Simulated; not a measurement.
**Alloy of CaF2 and CdF2 (20 of 32 Ca sites exchanged), 96 atoms**

Aim: relax the alloy cell and compare the gap by PBEsol.

All numbers are computed with an electronic-structure code (PAW, plane waves).

## Step 1: Starting point

96 atoms (64 F, 20 Cd, 12 Ca); a = 10.796 Å, b = 10.796 Å, c = 10.796 Å, α = 90.00°, β = 90.00°, γ = 90.00°. All atoms were shaken off their sites by about 0.02 Å along each axis.

Steps to follow: (2) PBEsol cell relaxation at the single k point (¼, ¼, ¼), on 1 × NVIDIA GB300 Max-Q with 8 threads of Arm Neoverse-V2.

## Step 2: Relaxing cell and atoms with PBEsol

in.yaml

```yaml
crystal:
  lattice:
    - [10.795967, 0.000000, 0.000000]
    - [0.000000, 10.795967, 0.000000]
    - [0.000000, 0.000000, 10.795967]
  atoms:
    - { symbol: F, position: [0.374876, 0.125555, 0.127440] }
    - { symbol: F, position: [0.376370, 0.123794, 0.624170] }
    - { symbol: F, position: [0.375587, 0.625569, 0.126339] }
    - { symbol: F, position: [0.375578, 0.624910, 0.626336] }
    - { symbol: F, position: [0.875088, 0.123360, 0.127644] }
    - { symbol: F, position: [0.873315, 0.123504, 0.622240] }
    - { symbol: F, position: [0.876223, 0.625463, 0.122564] }
    - { symbol: F, position: [0.875894, 0.625006, 0.627163] }
    - { symbol: F, position: [0.123602, 0.374178, 0.123789] }
    - { symbol: F, position: [0.124167, 0.374606, 0.624533] }
    - { symbol: F, position: [0.126620, 0.872950, 0.120560] }
    - { symbol: F, position: [0.126473, 0.875182, 0.621895] }
    - { symbol: F, position: [0.624162, 0.373270, 0.122693] }
    - { symbol: F, position: [0.623708, 0.375259, 0.626621] }
    - { symbol: F, position: [0.626128, 0.875549, 0.121812] }
    - { symbol: F, position: [0.626896, 0.874526, 0.627467] }
    - { symbol: F, position: [0.124704, 0.128632, 0.379061] }
    - { symbol: F, position: [0.126549, 0.122691, 0.877216] }
    - { symbol: F, position: [0.123417, 0.622703, 0.374336] }
    - { symbol: F, position: [0.124088, 0.627315, 0.873922] }
    - { symbol: F, position: [0.622419, 0.128937, 0.373550] }
    - { symbol: F, position: [0.622112, 0.127372, 0.877328] }
    - { symbol: F, position: [0.626123, 0.624261, 0.372964] }
    - { symbol: F, position: [0.625282, 0.626955, 0.875735] }
    - { symbol: F, position: [0.125990, 0.120643, 0.127537] }
    - { symbol: F, position: [0.126449, 0.125538, 0.626039] }
    - { symbol: F, position: [0.124934, 0.624095, 0.123172] }
    - { symbol: F, position: [0.123909, 0.624786, 0.622864] }
    - { symbol: F, position: [0.626070, 0.129203, 0.125969] }
    - { symbol: F, position: [0.622588, 0.123246, 0.626409] }
    - { symbol: F, position: [0.623800, 0.626090, 0.126952] }
    - { symbol: F, position: [0.621718, 0.625138, 0.623433] }
    - { symbol: F, position: [0.380038, 0.370738, 0.375155] }
    - { symbol: F, position: [0.373379, 0.371182, 0.875910] }
    - { symbol: F, position: [0.376806, 0.874011, 0.372679] }
    - { symbol: F, position: [0.376421, 0.872932, 0.873218] }
    - { symbol: F, position: [0.874969, 0.374414, 0.378258] }
    - { symbol: F, position: [0.875159, 0.375518, 0.873694] }
    - { symbol: F, position: [0.872213, 0.874725, 0.372751] }
    - { symbol: F, position: [0.874082, 0.874598, 0.872621] }
    - { symbol: F, position: [0.375627, 0.372047, 0.125985] }
    - { symbol: F, position: [0.377001, 0.374921, 0.623798] }
    - { symbol: F, position: [0.376971, 0.879507, 0.128007] }
    - { symbol: F, position: [0.378377, 0.875964, 0.624282] }
    - { symbol: F, position: [0.877127, 0.373282, 0.125407] }
    - { symbol: F, position: [0.874934, 0.372970, 0.626808] }
    - { symbol: F, position: [0.875613, 0.875519, 0.125250] }
    - { symbol: F, position: [0.875498, 0.874432, 0.624049] }
    - { symbol: F, position: [0.372698, 0.126833, 0.374787] }
    - { symbol: F, position: [0.374627, 0.125945, 0.873700] }
    - { symbol: F, position: [0.371273, 0.622543, 0.376068] }
    - { symbol: F, position: [0.372765, 0.622420, 0.877297] }
    - { symbol: F, position: [0.873793, 0.124319, 0.377389] }
    - { symbol: F, position: [0.875777, 0.121434, 0.874030] }
    - { symbol: F, position: [0.875883, 0.624525, 0.377265] }
    - { symbol: F, position: [0.876689, 0.621927, 0.873418] }
    - { symbol: F, position: [0.126182, 0.373811, 0.373642] }
    - { symbol: F, position: [0.124845, 0.372632, 0.872231] }
    - { symbol: F, position: [0.126259, 0.875145, 0.372093] }
    - { symbol: F, position: [0.125138, 0.874345, 0.874500] }
    - { symbol: F, position: [0.623995, 0.376040, 0.375203] }
    - { symbol: F, position: [0.625370, 0.371949, 0.876226] }
    - { symbol: F, position: [0.624100, 0.873212, 0.376181] }
    - { symbol: F, position: [0.626718, 0.875579, 0.872071] }
    - { symbol: Cd, position: [0.997788, 0.002417, 0.999964] }
    - { symbol: Cd, position: [0.998366, 0.002420, 0.501700] }
    - { symbol: Cd, position: [0.998347, 0.501745, 0.999956] }
    - { symbol: Cd, position: [0.999420, 0.501207, 0.499453] }
    - { symbol: Cd, position: [0.500817, 0.499050, 0.499360] }
    - { symbol: Cd, position: [0.249094, 0.248350, 0.998950] }
    - { symbol: Cd, position: [0.250027, 0.253461, 0.500349] }
    - { symbol: Cd, position: [0.248316, 0.748665, 0.997258] }
    - { symbol: Cd, position: [0.251827, 0.750739, 0.500654] }
    - { symbol: Cd, position: [0.746252, 0.749689, 0.500897] }
    - { symbol: Cd, position: [0.247848, 0.000572, 0.250039] }
    - { symbol: Cd, position: [0.251069, 0.999795, 0.747697] }
    - { symbol: Cd, position: [0.252292, 0.500855, 0.249213] }
    - { symbol: Cd, position: [0.248660, 0.501510, 0.749875] }
    - { symbol: Cd, position: [0.750416, 0.497411, 0.750714] }
    - { symbol: Cd, position: [0.998914, 0.249106, 0.250965] }
    - { symbol: Cd, position: [0.998064, 0.250025, 0.751443] }
    - { symbol: Cd, position: [0.997199, 0.750089, 0.247439] }
    - { symbol: Cd, position: [0.999663, 0.748829, 0.749010] }
    - { symbol: Cd, position: [0.497520, 0.747939, 0.752491] }
    - { symbol: Ca, position: [0.500427, 0.001407, 0.001562] }
    - { symbol: Ca, position: [0.496035, 0.997813, 0.498120] }
    - { symbol: Ca, position: [0.499476, 0.501797, 0.000615] }
    - { symbol: Ca, position: [0.751135, 0.250677, 0.996798] }
    - { symbol: Ca, position: [0.750223, 0.250556, 0.494626] }
    - { symbol: Ca, position: [0.749197, 0.749057, 0.002393] }
    - { symbol: Ca, position: [0.754084, 0.996097, 0.250635] }
    - { symbol: Ca, position: [0.751083, 0.995847, 0.749968] }
    - { symbol: Ca, position: [0.749390, 0.497342, 0.249201] }
    - { symbol: Ca, position: [0.501387, 0.245828, 0.249278] }
    - { symbol: Ca, position: [0.501106, 0.251843, 0.749132] }
    - { symbol: Ca, position: [0.498872, 0.748757, 0.249071] }
  symmetry: { detect: false }
kpoints:
  mp_grid: { grid: [1, 1, 1], shift: [0.25, 0.25, 0.25] }
hamiltonian:
  xc: pbesol
scf:
  occupations: { method: fermi_dirac, width: 0.01 }
relax:
  f_tol: 0.03
  max_steps: 80
  escape_saddle: false
  adjacent_minimum: "off"
  cell: { fix: [shape] }
output:
  forces: true
  eigenvalues: true
  populations: true
```

Launch:

```
$ dft run in.yaml --threads 8 --pin off --max-ram 118750MiB --runs-dir r --events-out ev --progress --plain --backend cuda --devices 0,
```

The log of this run was not kept. Its report gave:

| item | value |
| --- | --- |
| plane waves | 24573 |
| k points | 1 |
| bands | 581 |
| electrons | 968 |
| SCF iterations of the last step | 6 |
| free energy (eV) | -236527.8057 |
| E at zero smearing (eV) | -236527.8057 |
| Fermi energy (eV) | 7.347 |
| largest force (eV/Å) | 0.011 on atom 93 |
| pressure (GPa) | -0.02 |

Wall time 8.4 s (1 × NVIDIA GB300 Max-Q with 8 threads of Arm Neoverse-V2, shared host); peak host memory 2.2 GiB.

The walk (solves on a freshly chosen basis count as rows, and their energies jump a little):

| accepted step | energy change (eV) | largest force component (eV/Å) | SCF cycles | pressure (GPa) |
| --- | --- | --- | --- | --- |
| 1 | 0.000 | 0.546 | 10 | 0.16 |
| 2 | -0.288 | 0.232 | 7 | 0.10 |
| 3 | -0.361 | 0.008 | 7 | -0.02 |
| 4 | -0.361 | 0.008 | 6 | -0.02 |

Largest shifts, less the median shift:

| atom | shift (Å) | dx | dy | dz |
| --- | --- | --- | --- | --- |
| F33 | 0.075 | -0.059 | 0.045 | 0.006 |
| F43 | 0.067 | -0.029 | -0.051 | -0.031 |
| Ca89 | 0.060 | 0.002 | -0.007 | 0.059 |
| F17 | 0.058 | 0.003 | -0.042 | -0.040 |
| F21 | 0.055 | 0.027 | -0.045 | 0.016 |
| Ca91 | 0.053 | -0.038 | 0.037 | -0.006 |
| F29 | 0.053 | -0.012 | -0.050 | -0.009 |
| Ca94 | 0.049 | -0.023 | 0.043 | 0.010 |

|  | before | after | change |
| --- | --- | --- | --- |
| a (Å) | 10.796 | 10.798 | +0.02 % |
| b (Å) | 10.796 | 10.798 | +0.02 % |
| c (Å) | 10.796 | 10.798 | +0.02 % |
| volume (Å³/atom) | 13.107 | 13.114 | +0.05 % |

Bonds in the relaxed cell, counted within a distance cut:

| pair | count | mean (Å) | spread (Å) | least | most |
| --- | --- | --- | --- | --- | --- |
| Ca–F | 96 | 2.341 | 0.002 | 2.336 | 2.345 |
| Cd–F | 160 | 2.336 | 0.004 | 2.326 | 2.345 |

Spacing of the frontier levels at the single k point (¼, ¼, ¼): 4.19 eV (5.248 to 9.440 eV).

## Step 3: Summary of results

```
             level         time  top filled to lowest empty (eV)
PBEsol, relaxation  8.4 s (GPU)                             4.19
```

```
     quantity                                                                         value
   relaxation                                              4 recorded steps, 0.36 eV gained
largest shift                                                                  0.07 Å (F33)
 relaxed cell  a = 10.798 Å, b = 10.798 Å, c = 10.798 Å, α = 90.00°, β = 90.00°, γ = 90.00°
   mean bonds                                                      Ca–F 2.341, Cd–F 2.336 Å
```

**What this shows.** The relaxation lowers the energy by 0.36 eV; the largest shift is 0.07 Å (F33), while the volume changes by +0.0 %. The kinds of bond differ by only 0.00 Å. With one k point the spacing samples only the states that fold onto it, so it can exceed the gap over the zone.
